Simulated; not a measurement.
# CH7IN2Si2: two geometries relaxed, part 2 of 2

Are the two ends of the inversion of the pyramid at N4 separate minima, and which lies lower? Each is relaxed from a guess. SMILES of the start: N=C[Si](N)([SiH3])I.

RKS B3LYP/def2-SVP. The steps go on from the part before.

## 4. End point B

The second end starts from a geometry with the move made by hand.

Input file input.yaml:

```yaml
crystal:
  periodic: [false, false, false]
  atoms:
    - { symbol: "N", position_ang: [0.3333, -1.1476, 2.1303] }
    - { symbol: C, position_ang: [-0.3898, -0.2072, 1.4746] }
    - { symbol: Si, position_ang: [-0.4609, -0.2447, -0.4239] }
    - { symbol: "N", position_ang: [0.3911, -1.6786, -0.9871] }
    - { symbol: Si, position_ang: [0.5509, 1.7083, -1.1727] }
    - { symbol: I, position_ang: [-2.7678, -0.359, -1.1386] }
    - { symbol: H, position_ang: [0.229, -0.9481, 3.1369] }
    - { symbol: H, position_ang: [-0.907, 0.6084, 1.9873] }
    - { symbol: H, position_ang: [-0.04422, -1.80794, -1.95551] }
    - { symbol: H, position_ang: [1.30861, -1.39806, -1.22844] }
    - { symbol: H, position_ang: [0.4652, 1.8442, -2.6153] }
    - { symbol: H, position_ang: [-0.1335, 2.891, -0.5358] }
    - { symbol: H, position_ang: [1.9287, 1.8171, -0.7585] }
basis:
  gaussian: { orbitals: def2-SVP }
hamiltonian:
  xc: b3lyp
relax:
  f_tol: 0.015
  max_steps: 40
```

On the command line:

```sh
dft run input.yaml --threads 2 --pin off --max-ram 3072MiB --backend cpu --events-out ev --progress --plain --runs-dir out
```

What it wrote:

```text
Warning: RAYON_NUM_THREADS=2 ignored (pool sized by the plan → 2); use --threads N
The last accepted step is kept in <dir> (removed where the run ends without a failure and the disk answers)
Engine: dft, x86_64-unknown-linux-gnu
Functional definition: B3LYP
  parameter a0 = 0.2
  parameter ax = 0.72
  parameter ac = 0.81
  exchange = (1 - a0 - ax)*slater_x + ax*b88_x + a0*exact_x
  correlation = (1 - ac)*vwn_rpa_c + ac*lyp_c
1591 factors; integrals over basis functions are off by at most 6.4e-4 eV
mean field evaluation 1: about -27973.1105 eV, gradient 6.7e1 eV
mean field evaluation 2: about -27943.9522 eV, gradient 1.2e2 eV
mean field evaluation 4: about -27982.5193 eV, gradient 1.5e1 eV
mean field evaluation 8: about -27983.0670 eV, gradient 2.6e-1 eV
mean field evaluation 16: about -27983.0671 eV, gradient 2.0e-5 eV
mean field -27983.06713888 eV, -1028.3587497499 hartree, gradient 4.3e-6 eV, S^2 0.000000; 0 other end points of the search recorded, 0 dependent functions left out
the calculation of the forces begins
reference -27983.06744862 eV, -1028.3587611326 hartree; 40, 40 occupied and 99, 99 virtual orbitals, 1591 factors
relax step   1: F+E_penalty+E_count = -27983.06713888 eV  Δ(F+E_penalty+E_count) = +0.000e0 eV  max|allowed force component| = 3.057e0 eV/Å  Δτ_max = 0.0000 Å  (30 SCF iters, accepted)
these checks for a lower state are left out or cut short: starts, cluster_reference, orbital_swaps, neighbouring_geometries, increment
1591 factors; integrals over basis functions are off by at most 7.2e-4 eV
mean field -27983.47210843 eV, -1028.3736321060 hartree, gradient 2.6e-5 eV, S^2 0.000000; 0 other end points of the search recorded, 0 dependent functions left out
the calculation of the forces begins
reference -27983.47242431 eV, -1028.3736437143 hartree; 40, 40 occupied and 99, 99 virtual orbitals, 1591 factors
relax step   2: F+E_penalty+E_count = -27983.47210843 eV  Δ(F+E_penalty+E_count) = -4.050e-1 eV  max|allowed force component| = 1.394e0 eV/Å  Δτ_max = 0.1941 Å  (31 SCF iters, accepted)
these checks for a lower state are left out or cut short: starts, cluster_reference, orbital_swaps, neighbouring_geometries, increment
1591 factors; integrals over basis functions are off by at most 7.6e-4 eV
mean field evaluation 32: about -27983.4992 eV, gradient 1.9e-5 eV
mean field -27983.49920544 eV, -1028.3746279027 hartree, gradient 1.9e-5 eV, S^2 0.000000; 0 other end points of the search recorded, 0 dependent functions left out
the calculation of the forces begins
reference -27983.49952150 eV, -1028.3746395178 hartree; 40, 40 occupied and 99, 99 virtual orbitals, 1591 factors
relax step   3: F+E_penalty+E_count = -27983.49920544 eV  Δ(F+E_penalty+E_count) = -2.710e-2 eV  max|allowed force component| = 1.306e0 eV/Å  Δτ_max = 0.1540 Å  (31 SCF iters, accepted)
these checks for a lower state are left out or cut short: starts, cluster_reference, orbital_swaps, neighbouring_geometries, increment
1591 factors; integrals over basis functions are off by at most 7.5e-4 eV
mean field -27983.58724003 eV, -1028.3778631144 hartree, gradient 1.4e-5 eV, S^2 0.000000; 0 other end points of the search recorded, 0 dependent functions left out
the calculation of the forces begins
reference -27983.58755652 eV, -1028.3778747451 hartree; 40, 40 occupied and 99, 99 virtual orbitals, 1591 factors
relax step   4: F+E_penalty+E_count = -27983.58724003 eV  Δ(F+E_penalty+E_count) = -8.803e-2 eV  max|allowed force component| = 7.656e-1 eV/Å  Δτ_max = 0.1048 Å  (33 SCF iters, accepted)
these checks for a lower state are left out or cut short: starts, cluster_reference, orbital_swaps, neighbouring_geometries, increment
1591 factors; integrals over basis functions are off by at most 8.1e-4 eV
mean field -27983.66503149 eV, -1028.3807218977 hartree, gradient 1.7e-5 eV, S^2 0.000000; 0 other end points of the search recorded, 0 dependent functions left out
the calculation of the forces begins
reference -27983.66534816 eV, -1028.3807335353 hartree; 40, 40 occupied and 99, 99 virtual orbitals, 1591 factors
relax step   5: F+E_penalty+E_count = -27983.66503149 eV  Δ(F+E_penalty+E_count) = -7.779e-2 eV  max|allowed force component| = 5.127e-1 eV/Å  Δτ_max = 0.2000 Å  (31 SCF iters, accepted)
these checks for a lower state are left out or cut short: starts, cluster_reference, orbital_swaps, neighbouring_geometries, increment
1591 factors; integrals over basis functions are off by at most 8.8e-4 eV
mean field -27983.71106038 eV, -1028.3824134282 hartree, gradient 9.9e-6 eV, S^2 0.000000; 0 other end points of the search recorded, 0 dependent functions left out
the calculation of the forces begins
reference -27983.71137682 eV, -1028.3824250574 hartree; 40, 40 occupied and 99, 99 virtual orbitals, 1591 factors
relax step   6: F+E_penalty+E_count = -27983.71106038 eV  Δ(F+E_penalty+E_count) = -4.603e-2 eV  max|allowed force component| = 5.216e-1 eV/Å  Δτ_max = 0.2000 Å  (32 SCF iters, accepted)
these checks for a lower state are left out or cut short: starts, cluster_reference, orbital_swaps, neighbouring_geometries, increment
1591 factors; integrals over basis functions are off by at most 9.0e-4 eV
mean field -27983.75578383 eV, -1028.3840569848 hartree, gradient 9.4e-6 eV, S^2 0.000000; 0 other end points of the search recorded, 0 dependent functions left out
the calculation of the forces begins
reference -27983.75609918 eV, -1028.3840685738 hartree; 40, 40 occupied and 99, 99 virtual orbitals, 1591 factors
relax step   7: F+E_penalty+E_count = -27983.75578383 eV  Δ(F+E_penalty+E_count) = -4.472e-2 eV  max|allowed force component| = 4.467e-1 eV/Å  Δτ_max = 0.2000 Å  (32 SCF iters, accepted)
these checks for a lower state are left out or cut short: starts, cluster_reference, orbital_swaps, neighbouring_geometries, increment
1591 factors; integrals over basis functions are off by at most 8.1e-4 eV
mean field evaluation 64: about -27983.8024 eV, gradient 1.1e-3 eV
mean field -27983.80239447 eV, -1028.3857698942 hartree, gradient 1.4e-5 eV, S^2 0.000000; 0 other end points of the search recorded, 0 dependent functions left out
the calculation of the forces begins
reference -27983.80270992 eV, -1028.3857814868 hartree; 40, 40 occupied and 99, 99 virtual orbitals, 1591 factors
relax step   8: F+E_penalty+E_count = -27983.80239447 eV  Δ(F+E_penalty+E_count) = -4.661e-2 eV  max|allowed force component| = 3.153e-1 eV/Å  Δτ_max = 0.2000 Å  (32 SCF iters, accepted)
these checks for a lower state are left out or cut short: starts, cluster_reference, orbital_swaps, neighbouring_geometries, increment
1591 factors; integrals over basis functions are off by at most 7.5e-4 eV
mean field -27983.81906254 eV, -1028.3863824345 hartree, gradient 1.4e-5 eV, S^2 0.000000; 0 other end points of the search recorded, 0 dependent functions left out
the calculation of the forces begins
reference -27983.81937867 eV, -1028.3863940520 hartree; 40, 40 occupied and 99, 99 virtual orbitals, 1591 factors
relax step   9: F+E_penalty+E_count = -27983.81906254 eV  Δ(F+E_penalty+E_count) = -1.667e-2 eV  max|allowed force component| = 8.812e-1 eV/Å  Δτ_max = 0.1953 Å  (31 SCF iters, accepted)
these checks for a lower state are left out or cut short: starts, cluster_reference, orbital_swaps, neighbouring_geometries, increment
1591 factors; integrals over basis functions are off by at most 7.6e-4 eV
mean field -27983.84023344 eV, -1028.3871604509 hartree, gradient 1.2e-5 eV, S^2 0.000000; 0 other end points of the search recorded, 0 dependent functions left out
the calculation of the forces begins
reference -27983.84055029 eV, -1028.3871720948 hartree; 40, 40 occupied and 99, 99 virtual orbitals, 1591 factors
relax step  10: F+E_penalty+E_count = -27983.84023344 eV  Δ(F+E_penalty+E_count) = -2.117e-2 eV  max|allowed force component| = 5.494e-1 eV/Å  Δτ_max = 0.1999 Å  (31 SCF iters, accepted)
these checks for a lower state are left out or cut short: starts, cluster_reference, orbital_swaps, neighbouring_geometries, increment
1591 factors; integrals over basis functions are off by at most 7.5e-4 eV
mean field -27983.85821841 eV, -1028.3878213863 hartree, gradient 2.5e-5 eV, S^2 0.000000; 0 other end points of the search recorded, 0 dependent functions left out
the calculation of the forces begins
reference -27983.85853383 eV, -1028.3878329776 hartree; 40, 40 occupied and 99, 99 virtual orbitals, 1591 factors
relax step  11: F+E_penalty+E_count = -27983.85821841 eV  Δ(F+E_penalty+E_count) = -1.798e-2 eV  max|allowed force component| = 5.845e-1 eV/Å  Δτ_max = 0.1892 Å  (31 SCF iters, accepted)
these checks for a lower state are left out or cut short: starts, cluster_reference, orbital_swaps, neighbouring_geometries, increment
1591 factors; integrals over basis functions are off by at most 7.5e-4 eV
mean field -27983.87749861 eV, -1028.3885299205 hartree, gradient 2.6e-5 eV, S^2 0.000000; 0 other end points of the search recorded, 0 dependent functions left out
the calculation of the forces begins
reference -27983.87781342 eV, -1028.3885414894 hartree; 40, 40 occupied and 99, 99 virtual orbitals, 1591 factors
relax step  12: F+E_penalty+E_count = -27983.87749861 eV  Δ(F+E_penalty+E_count) = -1.928e-2 eV  max|allowed force component| = 3.077e-1 eV/Å  Δτ_max = 0.0538 Å  (33 SCF iters, accepted)
these checks for a lower state are left out or cut short: starts, cluster_reference, orbital_swaps, neighbouring_geometries, increment
1591 factors; integrals over basis functions are off by at most 7.4e-4 eV
mean field evaluation 96: about -27983.7677 eV, gradient 4.8e0 eV
mean field -27983.88419813 eV, -1028.3887761232 hartree, gradient 1.5e-5 eV, S^2 0.000000; 0 other end points of the search recorded, 0 dependent functions left out
the calculation of the forces begins
reference -27983.88451366 eV, -1028.3887877188 hartree; 40, 40 occupied and 99, 99 virtual orbitals, 1591 factors
relax step  13: F+E_penalty+E_count = -27983.88419813 eV  Δ(F+E_penalty+E_count) = -6.700e-3 eV  max|allowed force component| = 2.617e-1 eV/Å  Δτ_max = 0.1111 Å  (32 SCF iters, accepted)
these checks for a lower state are left out or cut short: starts, cluster_reference, orbital_swaps, neighbouring_geometries, increment
1591 factors; integrals over basis functions are off by at most 7.3e-4 eV
mean field -27983.88684863 eV, -1028.3888735274 hartree, gradient 1.3e-5 eV, S^2 0.000000; 0 other end points of the search recorded, 0 dependent functions left out
the calculation of the forces begins
reference -27983.88716412 eV, -1028.3888851215 hartree; 40, 40 occupied and 99, 99 virtual orbitals, 1591 factors
relax step  14: F+E_penalty+E_count = -27983.88684863 eV  Δ(F+E_penalty+E_count) = -2.651e-3 eV  max|allowed force component| = 2.244e-1 eV/Å  Δτ_max = 0.1405 Å  (31 SCF iters, accepted)
these checks for a lower state are left out or cut short: starts, cluster_reference, orbital_swaps, neighbouring_geometries, increment
1591 factors; integrals over basis functions are off by at most 7.4e-4 eV
mean field -27983.89431944 eV, -1028.3891480744 hartree, gradient 1.4e-5 eV, S^2 0.000000; 0 other end points of the search recorded, 0 dependent functions left out
the calculation of the forces begins
reference -27983.89463533 eV, -1028.3891596834 hartree; 40, 40 occupied and 99, 99 virtual orbitals, 1591 factors
relax step  15: F+E_penalty+E_count = -27983.89431944 eV  Δ(F+E_penalty+E_count) = -7.471e-3 eV  max|allowed force component| = 1.155e-1 eV/Å  Δτ_max = 0.0578 Å  (33 SCF iters, accepted)
these checks for a lower state are left out or cut short: starts, cluster_reference, orbital_swaps, neighbouring_geometries, increment
1591 factors; integrals over basis functions are off by at most 7.4e-4 eV
mean field -27983.89505240 eV, -1028.3891750103 hartree, gradient 2.4e-5 eV, S^2 0.000000; 0 other end points of the search recorded, 0 dependent functions left out
the calculation of the forces begins
reference -27983.89536845 eV, -1028.3891866249 hartree; 40, 40 occupied and 99, 99 virtual orbitals, 1591 factors
relax step  16: F+E_penalty+E_count = -27983.89505240 eV  Δ(F+E_penalty+E_count) = -7.330e-4 eV  max|allowed force component| = 9.399e-2 eV/Å  Δτ_max = 0.0286 Å  (32 SCF iters, accepted)
these checks for a lower state are left out or cut short: starts, cluster_reference, orbital_swaps, neighbouring_geometries, increment
1591 factors; integrals over basis functions are off by at most 7.4e-4 eV
mean field evaluation 128: about -27983.8954 eV, gradient 2.2e-4 eV
mean field -27983.89539636 eV, -1028.3891876506 hartree, gradient 2.4e-5 eV, S^2 0.000000; 0 other end points of the search recorded, 0 dependent functions left out
the calculation of the forces begins
reference -27983.89571252 eV, -1028.3891992692 hartree; 40, 40 occupied and 99, 99 virtual orbitals, 1591 factors
relax step  17: F+E_penalty+E_count = -27983.89539636 eV  Δ(F+E_penalty+E_count) = -3.440e-4 eV  max|allowed force component| = 5.874e-2 eV/Å  Δτ_max = 0.0162 Å  (32 SCF iters, accepted)
these checks for a lower state are left out or cut short: starts, cluster_reference, orbital_swaps, neighbouring_geometries, increment
1591 factors; integrals over basis functions are off by at most 7.4e-4 eV
mean field -27983.89546968 eV, -1028.3891903450 hartree, gradient 1.5e-5 eV, S^2 0.000000; 0 other end points of the search recorded, 0 dependent functions left out
the calculation of the forces begins
reference -27983.89578585 eV, -1028.3892019642 hartree; 40, 40 occupied and 99, 99 virtual orbitals, 1591 factors
relax step  18: F+E_penalty+E_count = -27983.89546968 eV  Δ(F+E_penalty+E_count) = -7.332e-5 eV  max|allowed force component| = 1.436e-2 eV/Å  Δτ_max = 0.0063 Å  (26 SCF iters, accepted)
1591 factors; integrals over basis functions are off by at most 7.4e-4 eV
mean field -27983.89546968 eV, -1028.3891903450 hartree, gradient 1.5e-5 eV, S^2 0.000000; 1 other end points of the search recorded, 0 dependent functions left out
the calculation of the forces begins
reference -27983.89578585 eV, -1028.3892019642 hartree; 40, 40 occupied and 99, 99 virtual orbitals, 1591 factors
Total energy: -27983.89578585 eV, -1028.3892019642 hartree
Atom 0 at     0.255666    -1.323306     1.942428 Å, force    -0.011027     0.014357    -0.003718 eV/Å
Atom 1 at    -0.273997    -0.267180     1.462068 Å, force     0.012660    -0.004097    -0.005149 eV/Å
Atom 2 at    -0.324605    -0.100139    -0.434836 Å, force     0.008010    -0.008867     0.002772 eV/Å
Atom 3 at     0.557140    -1.453011    -1.002179 Å, force     0.001213     0.007553     0.006626 eV/Å
Atom 4 at     0.459517     1.941347    -1.309905 Å, force    -0.001137    -0.000370     0.000076 eV/Å
Atom 5 at    -2.807672    -0.084659    -0.966133 Å, force    -0.004923    -0.001138     0.000511 eV/Å
Atom 6 at     0.209276    -1.339771     2.970590 Å, force     0.002857    -0.006273     0.001298 eV/Å
Atom 7 at    -0.728540     0.525844     2.091236 Å, force    -0.004159    -0.001175     0.001091 eV/Å
Atom 8 at     0.630512    -1.722078    -1.976633 Å, force    -0.002635    -0.002420    -0.004661 eV/Å
Atom 9 at     0.647276    -2.234751    -0.354215 Å, force    -0.003100     0.005415    -0.000545 eV/Å
Atom 10 at     0.306415     1.929067    -2.794206 Å, force     0.000589    -0.001987     0.000404 eV/Å
Atom 11 at    -0.329567     3.072942    -0.742637 Å, force    -0.000293    -0.001245    -0.000354 eV/Å
Atom 12 at     1.902169     2.133496    -0.972329 Å, force     0.001945     0.000246     0.001648 eV/Å
Dipole moment:     0.334488    -0.032974     0.214814 e Å
```

Run time: 2.4 min. Hardware: 2 threads of AMD EPYC 7R13 (Zen 3), shared host; peak memory 0.46 GiB.

Step by step:

| step | energy from step 1 (eV) | largest force component (eV/Å) |
| --- | --- | --- |
| 1 | 0.0000 | 3.0568 |
| 2 | -0.4050 | 1.3937 |
| 3 | -0.4321 | 1.3059 |
| 4 | -0.5201 | 0.7656 |
| 5 | -0.5979 | 0.5127 |
| 6 | -0.6439 | 0.5216 |
| 7 | -0.6886 | 0.4467 |
| 8 | -0.7353 | 0.3153 |
| 9 | -0.7519 | 0.8812 |
| 10 | -0.7731 | 0.5494 |
| 11 | -0.7911 | 0.5845 |
| 12 | -0.8104 | 0.3077 |
| 13 | -0.8171 | 0.2617 |
| 14 | -0.8197 | 0.2244 |
| 15 | -0.8272 | 0.1155 |
| 16 | -0.8279 | 0.0940 |
| 17 | -0.8283 | 0.0587 |
| 18 | -0.8283 | 0.0144 |

Step 1 is the start.

After: Bond lengths: N1–C2 1.275 Å, C2–Si3 1.905 Å, Si3–N4 1.712 Å, Si3–Si5 2.355 Å, Si3–I6 2.539 Å, N1–H7 1.029 Å, C2–H8 1.110 Å, N4–H9 1.014 Å, N4–H10 1.019 Å, Si5–H11 1.492 Å, Si5–H12 1.492 Å, Si5–H13 1.494 Å. Angles (14 of 19 angles, heavy atoms first): N1–C2–Si3 117.3°, C2–Si3–N4 104.3°, C2–Si3–Si5 115.9°, C2–Si3–I6 103.6°, N4–Si3–Si5 113.0°, N4–Si3–I6 116.1°, Si5–Si3–I6 104.0°, N1–C2–H8 123.3°, Si3–C2–H8 119.4°, C2–N1–H7 111.8°, Si3–N4–H9 124.5°, Si3–N4–H10 116.2°, Si3–Si5–H11 109.2°, Si3–Si5–H12 109.9°.

## 5. Outcome

The summary covers parts 1 to 2.

```
                           quantity                     value
                              end A  26 moves, 0.663 eV lower
                              end B  17 moves, 0.828 eV lower
largest difference between the ends                    0.01 Å
            end B relative to end A                 -0.000 eV
```

**Reading.** Both starts fell into the same minimum (no atom differs by more than 0.01 Å), so from this start no second minimum was found and no band was run; another arrangement could still be one.
